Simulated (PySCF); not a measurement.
**GaH3 (SMILES [H][Ga]([H])[H]) at CCSD(T)/LANL2DZ (core potential)**

What is the energy change on altering one bond length of GaH3 at CCSD(T)/LANL2DZ (core potential)? 

The results are computed with PySCF 2.14.0.

9 further runs of the same task are left out: 9 set aside as unsound or not needed.

### Step 1. Starting point

GaH3: 4 atoms, total charge 0, spin state singlet. As SMILES, `[H][Ga]([H])[H]`. Geometry: a GFN2-xTB relaxation, a rough one for these elements and not checked as a minimum.

Bond lengths: Ga1–H2 1.567 Å, Ga1–H3 1.567 Å, Ga1–H4 1.566 Å. Angles: H2–Ga1–H3 120.0°, H2–Ga1–H4 120.0°, H3–Ga1–H4 120.0°.

### Step 2. A single-point energy at CCSD(T)/LANL2DZ (core potential)

Contents of job.py:

```python
from pyscf import gto, scf, cc

molecule = gto.Mole()
molecule.atom = 'Ga -0.000160 0.000060 0.001280; H 1.566090 -0.029140 0.013370; H -0.757820 1.371010 -0.018620; H -0.808110 -1.341930 0.003970'
molecule.ecp = {'Ga': 'lanl2dz'}
molecule.max_memory = 1860
molecule.verbose = 3
molecule.basis = 'lanl2dz'
molecule.spin = 0
molecule.build()

hf = scf.RHF(molecule)
hf.conv_tol = 1e-10
hf.kernel()
if not hf.converged:
    hf = hf.newton().run(hf.mo_coeff, hf.mo_occ)

mycc = cc.CCSD(hf)
mycc.kernel()
e_t = mycc.ccsd_t()
energy = mycc.e_tot + e_t
print(f'total energy: {energy:.8f} hartree')
```

Launch:

```bash
$ OMP_NUM_THREADS=1 python job.py
```

The log of the run:

```text
converged SCF energy = -3.67031302906024
E(CCSD) = -3.727026054561621  E_corr = -0.05671302550138221
CCSD(T) correction = -0.000598204155063278
total energy: -3.72762426 hartree
```

It took 0.85 s on 1 thread of Arm Neoverse V1, shared host; peak memory 0.12 GiB.

### Step 3. The distorted shape

Contents of input.py:

```python
from pyscf import gto, cc

mol = gto.M(
    atom=[
    ('Ga', (1.454137, 2.415620, -0.003562)),
    ('H', (3.020387, 2.386420, 0.008528)),
    ('H', (0.696477, 3.786570, -0.023462)),
    ('H', (-0.808110, -1.341930, 0.003970)),
],
    charge=0,
    basis='lanl2dz',
    max_memory=1860,
    ecp={'Ga': 'lanl2dz'},
    verbose=3,
)

calc0 = mol.RHF()
calc0.conv_tol = 1e-10
calc0.kernel()
if not calc0.converged:
    calc0 = calc0.newton().run(calc0.mo_coeff, calc0.mo_occ)

mycc = cc.CCSD(calc0)
mycc.kernel()
e_t = mycc.ccsd_t()
e_tot = mycc.e_tot + e_t
print('Final energy', e_tot)
```

Launch:

```bash
$ OMP_NUM_THREADS=1 python input.py
```

The log of the run:

```text
converged SCF energy = -3.43409974919412
E(CCSD) = -3.605544387557957  E_corr = -0.1714446383638356
CCSD(T) correction = -0.00844689565146895
Final energy -3.613991283209426
```

Run time: 0.85 s. Hardware: 1 thread of Arm Neoverse V1, shared host; peak memory 0.12 GiB.

### Step 4. Results

Level: CCSD(T)/LANL2DZ (core potential).

| quantity | value |
| --- | --- |
| first shape: total energy | -3.72762 Eh |
| first shape: dipole moment (Hartree–Fock density) | 0.01 D |
| first shape: HOMO energy (Hartree–Fock orbitals) | -11.71 eV |
| first shape: LUMO energy (Hartree–Fock orbitals) | 0.78 eV |
| first shape: HOMO–LUMO gap (Hartree–Fock orbitals) | 12.49 eV |
| first shape: correlation energy | -57.3 mEh |
| first shape: (T) correction | -0.60 mEh |
| first shape: T1 diagnostic | 0.009 |
| distorted shape: total energy | -3.61399 Eh |
| distorted shape: dipole moment (Hartree–Fock density) | 3.78 D |
| distorted shape: HOMO energy (Hartree–Fock orbitals) | -6.33 eV |
| distorted shape: LUMO energy (Hartree–Fock orbitals) | -1.84 eV |
| distorted shape: HOMO–LUMO gap (Hartree–Fock orbitals) | 4.48 eV |
| distorted shape: correlation energy | -179.9 mEh |
| distorted shape: (T) correction | -8.45 mEh |
| distorted shape: T1 diagnostic | 0.090 |
| energy change with the Ga1–H4 bond stretched from 1.566 to 4.386 Å | 3.092 eV |

In words: One bond (distorted shape) is far stretched, which a spin-restricted single reference describes badly; perturbation theory on it can break down and give far too much correlation. With the Ga1–H4 bond stretched from 1.566 to 4.386 Å the energy rises by 3.09 eV (298 kJ/mol). The first shape isn't relaxed at this level, so the change isn't measured from a minimum. A restricted reference can't describe the breaking bond well at this length. The triples (first shape) make up 1.0 % of the correlation energy. The T1 diagnostic (distorted shape) of 0.090 is above the customary mark for such species, so a single reference may not serve. Mulliken charges (distorted shape) of the mean-field density run from -0.19 on H4 to +0.43 on Ga1; they depend strongly on the basis. The triples (distorted shape) make up 4.7 % of the correlation energy.
